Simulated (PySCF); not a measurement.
# C6H8F2: runs on many settings

Aim: see how C6H8F2 (`C=C1CC(C(F)F)C1`) answers to the choice of functional, basis, grid and SCF options.

Programs: PySCF 2.14.0, with density-fitted response routines of our own. Each step states its level of theory. These are calculated values for one molecule in the gas phase, unless marked as measured. Atoms count from 0, in the outputs and in this text.

### Step 1. Starting geometry

16 atoms, charge 0, multiplicity 1; geometry from: GFN2-xTB.

Bonds of the start (Å): C0–C1 1.32, C1–C2 1.51, C2–C3 1.54, C3–C4 1.51, C4–F5 1.36, C4–F6 1.36, C3–C7 1.54, C7–C1 1.51, C0–H8 1.08, C0–H9 1.08, C2–H10 1.09, C2–H11 1.09, C3–H12 1.09, C4–H13 1.10, C7–H14 1.09, C7–H15 1.09.

### Step 2. TDDFT and polarisability: PBE0/6-31G*

Job settings and geometry (Å):

```
{"job": {"kind": "uv", "xc": "PBE0", "basis": "6-31G*", "nstates": 6, "ntriplets": 5, "tda": true, "scf": {"aux": "cc-pvdz-ri", "max_cycle": 92}}, "charge": 0, "multiplicity": 1}
C      2.493526    -0.341503     0.152055
C      1.217882    -0.063264    -0.008510
C      0.085659    -0.741725    -0.735267
C     -0.864380     0.355651    -0.213336
C     -1.914616    -0.150352     0.752708
F     -2.593719     0.881967     1.315190
F     -2.843969    -0.905300     0.113121
C      0.327132     1.050824     0.476724
H      3.140486     0.295507     0.730945
H      2.940662    -1.216069    -0.288951
H      0.193390    -0.760583    -1.818378
H     -0.145691    -1.750785    -0.394622
H     -1.359257     0.944359    -0.986386
H     -1.496372    -0.758335     1.570655
H      0.242494     1.136922     1.559910
H      0.569175     2.031630     0.071308
```

Method: TDA PBE0/6-31G*, vertical, gas phase, core orbitals frozen in the response.

Command:

```console
> OMP_NUM_THREADS=1 python probes_run.py task.json out
```

This one command runs all jobs of the session in turn.

What it wrote:

```text
final grid: 133432 points
cycle   1  E = -432.5199942783  dE =  1.162e+00  |g| = 7.449e-01  |ddm| = 3.659e+00
cycle   2  E = -432.4525219074  dE =  6.747e-02  |g| = 1.005e+00  |ddm| = 1.231e+00
cycle   3  E = -432.6238414939  dE = -1.713e-01  |g| = 7.697e-02  |ddm| = 7.134e-01
cycle   4  E = -432.6250548186  dE = -1.213e-03  |g| = 2.978e-02  |ddm| = 1.118e-01
cycle   5  E = -432.6252521696  dE = -1.974e-04  |g| = 1.036e-02  |ddm| = 4.012e-02
cycle   6  E = -432.6252755208  dE = -2.335e-05  |g| = 3.559e-03  |ddm| = 1.133e-02
cycle   7  E = -432.6252787331  dE = -3.212e-06  |g| = 5.236e-04  |ddm| = 3.245e-03
cycle   8  E = -432.6252787947  dE = -6.159e-08  |g| = 1.061e-04  |ddm| = 5.657e-04
cycle   9  E = -432.6252787970  dE = -2.365e-09  |g| = 3.048e-05  |ddm| = 1.190e-04
cycle  10  E = -432.6252787973  dE = -2.126e-10  |g| = 8.726e-06  |ddm| = 4.138e-05
converged SCF energy = -432.6252787973

Static polarisability (au): isotropic 59.679, principal 45.059 57.167 76.812

Singlet excitations
state   eV       nm        f      main configurations
  1   7.6133    162.9   0.35818   H->L 0.86
  2   7.6360    162.4   0.00005   H-1->L 0.95
  3   7.9724    155.5   0.02473   H-2->L 0.66, H-3->L 0.29
  4   8.6712    143.0   0.00043   H-4->L 0.93
  5   8.6800    142.8   0.05046   H-3->L 0.68, H-2->L 0.27
  6   9.0241    137.4   0.02161   H->L+1 0.73, H->L+4 0.15, H->L+3 0.10

Triplet excitations (Tamm-Dancoff, eV): 4.2377 7.0697 7.6242 8.3500 8.4737
```

Run time: 26 s. Hardware: 1 thread of Intel Xeon Platinum 8259CL at 2.50GHz, shared host; peak memory 0.57 GiB.

It converged, yet the result is unsound: the fitting basis cc-pvdz-ri is not made for Coulomb and exchange fitting here.

### Step 3. Nuclear shieldings: HSE06/6-31G

The job, as its differences from that of step 2:

```diff
@@ -1,2 +1,2 @@
-{"job": {"kind": "uv", "xc": "PBE0", "basis": "6-31G*", "nstates": 6, "ntriplets": 5, "tda": true, "scf": {"aux": "cc-pvdz-ri", "max_cycle": 92}}, "charge": 0, "multiplicity": 1}
+{"job": {"kind": "nmr", "xc": "HSE06", "basis": "6-31G", "pop": false}, "charge": 0, "multiplicity": 1}
 C      2.493526    -0.341503     0.152055
```

Method: GIAO HSE06/6-31G NMR shielding, non-relativistic, gas phase.

What it wrote:

```text
coarse grid: 13648 points
cycle   1  E = -432.4743992952  dE =  1.224e+00  |g| = 7.288e-01  |ddm| = 3.729e+00
cycle   2  E = -432.3809299490  dE =  9.347e-02  |g| = 1.056e+00  |ddm| = 1.580e+00
cycle   3  E = -432.5839137079  dE = -2.030e-01  |g| = 8.031e-02  |ddm| = 9.295e-01
cycle   4  E = -432.5853968396  dE = -1.483e-03  |g| = 3.030e-02  |ddm| = 1.434e-01
cycle   5  E = -432.5855825844  dE = -1.857e-04  |g| = 1.455e-02  |ddm| = 5.091e-02
cycle   6  E = -432.5856391446  dE = -5.656e-05  |g| = 1.834e-03  |ddm| = 1.433e-02
cycle   7  E = -432.5856400150  dE = -8.704e-07  |g| = 5.091e-04  |ddm| = 2.544e-03
final grid: 133432 points
cycle   8  E = -432.5489330995  dE = -2.692e-05  |g| = 1.275e-02  |ddm| = 2.930e-02
cycle   9  E = -432.5489023902  dE =  3.071e-05  |g| = 1.836e-02  |ddm| = 2.803e-02
cycle  10  E = -432.5489616389  dE = -5.925e-05  |g| = 1.027e-03  |ddm| = 1.756e-02
cycle  11  E = -432.5489619069  dE = -2.680e-07  |g| = 2.715e-04  |ddm| = 1.258e-03
cycle  12  E = -432.5489619233  dE = -1.640e-08  |g| = 1.213e-04  |ddm| = 3.597e-04
cycle  13  E = -432.5489619272  dE = -3.950e-09  |g| = 1.283e-05  |ddm| = 1.701e-04
cycle  14  E = -432.5489619273  dE = -4.763e-11  |g| = 3.345e-06  |ddm| = 3.161e-05
converged SCF energy = -432.5489619273

GIAO shielding tensors (ppm)
atom      isotropic    diamagn.    paramagn.     s11        s22        s33       span
  0 C       92.427     258.686    -166.260     -8.607    109.155    176.732    185.339
  1 C       60.541     254.074    -193.533    -40.114     60.103    161.635    201.749
  2 C      168.868     246.599     -77.731    154.431    165.177    186.998     32.568
  3 C      166.681     246.558     -79.877    151.665    170.347    178.031     26.367
  4 C       77.695     243.836    -166.141     57.998     86.434     88.653     30.655
  5 F      319.275     469.861    -150.586    233.702    346.002    378.120    144.418
  6 F      319.251     470.209    -150.958    233.947    345.776    378.028    144.081
  7 C      168.773     246.955     -78.182    154.258    165.036    187.026     32.768
  8 H       27.611      30.849      -3.238     24.245     26.915     31.673      7.427
  9 H       27.612      31.035      -3.423     24.246     26.922     31.670      7.424
 10 H       29.936      29.960      -0.024     25.992     28.244     35.571      9.578
 11 H       30.286      30.004       0.282     25.980     29.752     35.126      9.147
 12 H       30.530      30.042       0.487     27.351     29.625     34.613      7.262
 13 H       26.817      28.178      -1.361     25.253     25.662     29.536      4.283
 14 H       30.286      29.988       0.298     25.969     29.787     35.103      9.134
 15 H       29.934      29.914       0.020     25.992     28.249     35.559      9.568
```

Wall time 39 s (1 thread of Intel Xeon Platinum 8259CL at 2.50GHz, shared host); peak memory 0.56 GiB.

Shifts follow as δ = σ(reference) − σ, with reference shieldings (ppm) from runs at the same level and on the same kind of geometry: 1H TMS 33.06, 13C TMS 201.1, 19F CFCl3 168.7. The references are single molecules in the gas phase, so shifts against H2O, NH3, PH3, H3PO4 or CFCl3 are not on the usual liquid scales and can be off by tens of ppm. Atoms listed in one row are averaged.

```csv
atoms,environment,σ (ppm),δ (ppm)
C1,fully substituted alkene carbon,60.5,140.5
C4,sp3 CH bonded to 2 F,77.7,123.4
C0,terminal =CH2 carbon,92.4,108.7
C3,sp3 CH in a ring,166.7,34.4
"C2, C7",allylic sp3 CH2,168.8,32.3
H13,hydrogen on an sp3 CH bonded to 2 F,26.82,6.25
"H8, H9",hydrogen on a terminal =CH2 carbon,27.61,5.45
"H10, H15",hydrogen on an allylic sp3 CH2,29.93,3.13
"H11, H14",hydrogen on an allylic sp3 CH2,30.29,2.78
H12,hydrogen on an sp3 CH in a ring,30.53,2.54
"F5, F6",fluorine of a CF2 group,319.3,-150.5
```

Ring of atoms C1, C2, C3, C7: NICS(0) 3.5, NICS(1) -0.4, NICS(1)zz 3.3 ppm (means of both faces).

### Step 4. Indirect couplings: LDA/6-31++G**

The job, as its differences from that of step 3:

```diff
@@ -1,2 +1,2 @@
-{"job": {"kind": "nmr", "xc": "HSE06", "basis": "6-31G", "pop": false}, "charge": 0, "multiplicity": 1}
+{"job": {"kind": "j", "xc": "LDA", "basis": "6-31++G**", "scf": {"max_cycle": 57}}, "charge": 0, "multiplicity": 1}
 C      2.493526    -0.341503     0.152055
```

Method: LDA/6-31++G** indirect spin-spin coupling, non-relativistic, gas phase.

What it wrote:

```text
final grid: 133432 points
cycle   1  E = -429.5526743456  dE =  9.340e-01  |g| = 7.216e-01  |ddm| = 7.035e+00
cycle   2  E = -429.3599941882  dE =  1.927e-01  |g| = 1.222e+00  |ddm| = 1.380e+01
cycle   3  E = -429.6705984639  dE = -3.106e-01  |g| = 1.233e-01  |ddm| = 9.964e+00
cycle   4  E = -429.6731556667  dE = -2.557e-03  |g| = 5.112e-02  |ddm| = 5.596e-01
cycle   5  E = -429.6737151926  dE = -5.595e-04  |g| = 8.902e-03  |ddm| = 3.032e-01
cycle   6  E = -429.6737313184  dE = -1.613e-05  |g| = 4.267e-03  |ddm| = 4.232e-02
cycle   7  E = -429.6737349131  dE = -3.595e-06  |g| = 1.931e-03  |ddm| = 1.434e-02
cycle   8  E = -429.6737358152  dE = -9.021e-07  |g| = 4.409e-04  |ddm| = 5.231e-03
cycle   9  E = -429.6737358692  dE = -5.408e-08  |g| = 5.781e-05  |ddm| = 2.006e-03
cycle  10  E = -429.6737358701  dE = -8.256e-10  |g| = 1.693e-05  |ddm| = 3.765e-04
converged SCF energy = -429.6737358701

Indirect spin-spin couplings (Hz)
  i      j    bonds     total        FC       PSO       DSO        SD
  0 C    1 C    1     86.741    94.516    -7.967     0.192         -
  0 C    2 C    2      1.419     1.838    -0.368    -0.050         -
  0 C    3 C    3      6.771     6.859    -0.009    -0.079         -
  0 C    4 C    4      0.788     0.795     0.027    -0.033         -
  0 C    5 F    5      0.533     0.647     0.095    -0.204    -0.005
  0 C    6 F    5      0.555     0.669     0.095    -0.205    -0.004
  0 C    7 C    2      1.433     1.850    -0.368    -0.050         -
  0 C    8 H    1    147.096   145.952     0.480     0.665         -
  0 C    9 H    1    147.077   145.934     0.479     0.664         -
  0 C   10 H    3      2.917     3.112     0.011    -0.206         -
  0 C   11 H    3      2.803     2.998    -0.023    -0.172         -
  0 C   12 H    4      0.737     0.867     0.233    -0.363         -
  0 C   14 H    3      2.820     3.014    -0.023    -0.171         -
  0 C   15 H    3      2.907     3.104     0.010    -0.206         -
  1 C    2 C    1     44.419    44.382    -0.231     0.267         -
  1 C    3 C    2     -5.385    -5.318    -0.169     0.102         -
  1 C    4 C    3      0.566     0.547    -0.003     0.022         -
  1 C    5 F    4     -1.229    -1.261     0.278    -0.184    -0.062
  1 C    6 F    4     -1.198    -1.231     0.278    -0.184    -0.060
  1 C    7 C    1     44.404    44.366    -0.229     0.268         -
  1 C    8 H    2     -0.216     1.610    -1.420    -0.406         -
  1 C    9 H    2     -0.217     1.608    -1.418    -0.408         -
  1 C   10 H    2     -3.620    -3.807     0.255    -0.068         -
  1 C   11 H    2     -3.748    -3.924     0.228    -0.052         -
  1 C   12 H    3      2.855     3.067     0.053    -0.265         -
  1 C   14 H    2     -3.754    -3.932     0.228    -0.050         -
  1 C   15 H    2     -3.599    -3.785     0.256    -0.069         -
  2 C    3 C    1     42.318    41.250     0.790     0.278         -
  2 C    4 C    2      1.956     2.022    -0.145     0.079         -
  2 C    5 F    3      7.200     8.171    -1.355    -0.280     0.664
  2 C    6 F    3     -0.146     0.007    -0.255     0.070     0.033
  2 C    7 C    2      1.214     1.287    -0.120     0.047         -
  2 C    8 H    3      8.683     8.971     0.159    -0.447         -
  2 C    9 H    3      6.372     6.460    -0.069    -0.018         -
  2 C   10 H    1    134.747   133.181     0.606     0.960         -
  2 C   11 H    1    132.538   130.923     0.603     1.013         -
  2 C   12 H    2     -1.203    -1.395     0.261    -0.069         -
  2 C   13 H    3      0.976     0.900    -0.088     0.164         -
  2 C   14 H    3      2.843     3.013     0.177    -0.346         -
  2 C   15 H    3      2.019     2.171     0.172    -0.324         -
  3 C    4 C    1     60.894    61.975    -1.452     0.371         -
  3 C    5 F    2     17.849    20.177    -3.024     0.114     0.581
  3 C    6 F    2     17.708    19.998    -3.009     0.112     0.606
  3 C    7 C    1     42.242    41.172     0.791     0.278         -
  3 C    8 H    4     -0.409    -0.323     0.197    -0.283         -
  3 C    9 H    4     -0.405    -0.318     0.197    -0.283         -
  3 C   10 H    2     -1.220    -1.448     0.253    -0.026         -
  3 C   11 H    2     -1.502    -1.835     0.351    -0.018         -
  3 C   12 H    1    135.583   134.010     0.294     1.278         -
  3 C   13 H    2      7.604     7.721    -0.183     0.067         -
  3 C   14 H    2     -1.512    -1.847     0.351    -0.016         -
  3 C   15 H    2     -1.220    -1.448     0.254    -0.027         -
  4 C    5 F    1   -256.737  -257.016    -9.970     1.156     9.093
  4 C    6 F    1   -257.133  -257.305   -10.049     1.156     9.066
  4 C    7 C    2      1.950     2.014    -0.144     0.080         -
  4 C   10 H    3      4.440     4.482     0.153    -0.196         -
  4 C   11 H    3      6.396     6.235    -0.228     0.389         -
  4 C   12 H    2     -4.094    -4.134    -0.166     0.207         -
  4 C   13 H    1    168.308   167.550    -0.827     1.585         -
  4 C   14 H    3      6.461     6.297    -0.230     0.394         -
  4 C   15 H    3      4.421     4.464     0.152    -0.195         -
  5 F    6 F    2    245.484    81.034   100.530    -0.365    64.285
  5 F    7 C    3     -0.081     0.085    -0.275     0.074     0.036
  5 F    8 H    6      0.373     0.555     0.421    -0.583    -0.020
  5 F    9 H    6     -0.154     0.158     0.520    -0.831    -0.001
  5 F   10 H    4      1.313     2.083     0.435    -1.289     0.084
  5 F   11 H    4     -2.490    -1.299    -0.028    -1.119    -0.044
  5 F   12 H    3      9.351     9.776    -0.310     0.178    -0.294
  5 F   13 H    2     43.594    46.839     0.147    -0.606    -2.786
  5 F   14 H    4      0.949    -0.153     0.496     0.808    -0.202
  5 F   15 H    4     -0.304    -0.074     0.223    -0.341    -0.112
  6 F    7 C    3      7.156     8.151    -1.373    -0.280     0.658
  6 F    8 H    6     -0.164     0.149     0.518    -0.831     0.000
  6 F    9 H    6      0.364     0.548     0.422    -0.586    -0.020
  6 F   10 H    4     -0.299    -0.065     0.230    -0.352    -0.112
  6 F   11 H    4      0.919    -0.167     0.491     0.789    -0.195
  6 F   12 H    3      9.326     9.742    -0.301     0.176    -0.292
  6 F   13 H    2     43.681    46.934     0.140    -0.611    -2.782
  6 F   14 H    4     -2.485    -1.282    -0.038    -1.119    -0.046
  6 F   15 H    4      1.342     2.126     0.426    -1.290     0.080
  7 C    8 H    3      6.408     6.494    -0.070    -0.016         -
  7 C    9 H    3      8.687     8.975     0.159    -0.447         -
  7 C   10 H    3      1.994     2.145     0.171    -0.322         -
  7 C   11 H    3      2.884     3.054     0.177    -0.347         -
  7 C   12 H    2     -1.214    -1.406     0.261    -0.069         -
  7 C   13 H    3      0.991     0.914    -0.089     0.166         -
  7 C   14 H    1    132.597   130.979     0.602     1.015         -
  7 C   15 H    1    134.752   133.188     0.603     0.961         -
  8 H    9 H    2     -2.234    -1.503     2.759    -3.490         -
  8 H   10 H    4     -2.566    -1.992     1.003    -1.578         -
  8 H   11 H    4     -2.447    -1.883     0.966    -1.531         -
  8 H   12 H    5     -0.347     0.025     0.837    -1.208         -
  8 H   14 H    4     -1.634    -1.626    -0.140     0.132         -
  8 H   15 H    4     -1.779    -1.719    -0.017    -0.043         -
  9 H   10 H    4     -1.785    -1.722    -0.011    -0.052         -
  9 H   11 H    4     -1.630    -1.619    -0.135     0.125         -
  9 H   12 H    5     -0.347     0.024     0.837    -1.209         -
  9 H   14 H    4     -2.452    -1.888     0.965    -1.529         -
  9 H   15 H    4     -2.563    -1.987     1.003    -1.579         -
 10 H   11 H    2    -12.766   -12.479     1.698    -1.985         -
 10 H   12 H    3      7.554     7.313    -0.235     0.476         -
 10 H   13 H    4     -0.671    -0.282     1.026    -1.414         -
 10 H   14 H    4     -3.831    -3.120     1.524    -2.235         -
 10 H   15 H    4     -0.364    -0.059     0.596    -0.901         -
 11 H   12 H    3      2.600     3.166     1.343    -1.910         -
 11 H   13 H    4      0.253    -0.312    -1.136     1.701         -
 11 H   14 H    4      0.605     0.957     0.729    -1.082         -
 11 H   15 H    4     -3.824    -3.113     1.525    -2.236         -
 12 H   13 H    3      4.474     5.358     1.762    -2.646         -
 12 H   14 H    3      2.620     3.188     1.346    -1.913         -
 12 H   15 H    3      7.547     7.307    -0.231     0.471         -
 13 H   14 H    4      0.258    -0.316    -1.154     1.727         -
 13 H   15 H    4     -0.669    -0.280     1.025    -1.413         -
 14 H   15 H    2    -12.753   -12.467     1.695    -1.981         -
```

It took 42 s on 1 thread of Intel Xeon Platinum 8259CL at 2.50GHz, shared host; peak memory 0.74 GiB.

The cap on cycles was not reached: the SCF converged in 10 cycles.

This basis has no tight s functions, so the Fermi-contact terms are rough.

A choice of the couplings up to four bonds, sorted by the number of bonds, with means over like pairs; isotopes 13C, 19F, 1H:

```csv
pair,bonds,J (Hz),Fermi contact (Hz),dihedral (°)
C4–F5,1,-256.9,-257.2,–
C4–H13,1,168.3,167.6,–
C0–H8,1,147.1,145.9,–
C3–H12,1,135.6,134.0,–
C2–H10,1,134.7,133.2,–
C2–H11,1,132.6,131.0,–
C0–C1,1,86.7,94.5,–
C3–C4,1,60.9,62.0,–
C1–C2,1,44.4,44.4,–
F5–F6,2,245.5,81.0,–
F5–H13,2,43.6,46.9,–
C3–F5,2,17.8,20.1,–
H10–H11,2,-12.8,-12.5,–
C3–H13,2,7.6,7.7,–
C1–C3,2,-5.4,-5.3,–
C4–H12,2,-4.1,-4.1,–
C1–H11,2,-3.8,-3.9,–
C1–H10,2,-3.6,-3.8,–
F5–H12,3,9.3,9.8,-59
C2–H8,3,8.7,9.0,-180
H10–H12,3,7.6,7.3,3
C2–F5,3,7.2,8.2,171
C0–C3,3,6.8,6.9,–
C4–H11,3,6.4,6.3,3
C2–H9,3,6.4,6.5,0
H12–H13,3,4.5,5.4,-180
C4–H10,3,4.4,4.5,130
H10–H14,4,-3.8,-3.1,–
H8–H10,4,-2.6,-2.0,–
F5–H11,4,-2.5,-1.3,–
H8–H11,4,-2.4,-1.9,–
H8–H15,4,-1.8,-1.7,–
H8–H14,4,-1.6,-1.6,–
F5–H10,4,1.3,2.1,–
C1–F5,4,-1.2,-1.2,–
```

Where two rows join the same classes of atoms, they are the two kinds of pair (J and J′ of an AA′XX′ pattern), each a mean over its own pairs alone.

The spin-dipole term was solved for some atoms only; pairs without it lack that part.

Joined with the shifts from before (HSE06/6-31G, unscaled), the couplings predict the line list below for 600 MHz.

1H NMR δ 6.25 (td, J = 43.6, 4.5 Hz, 1H), 5.45 (quint, J = 2.1 Hz, 2H), 3.13 (m, 2H), 2.78 (m, 2H), 2.54 (m, 1H). The letters are first-order; like nuclei with unlike couplings give more lines.

(Part 1 of 2 ends here.)
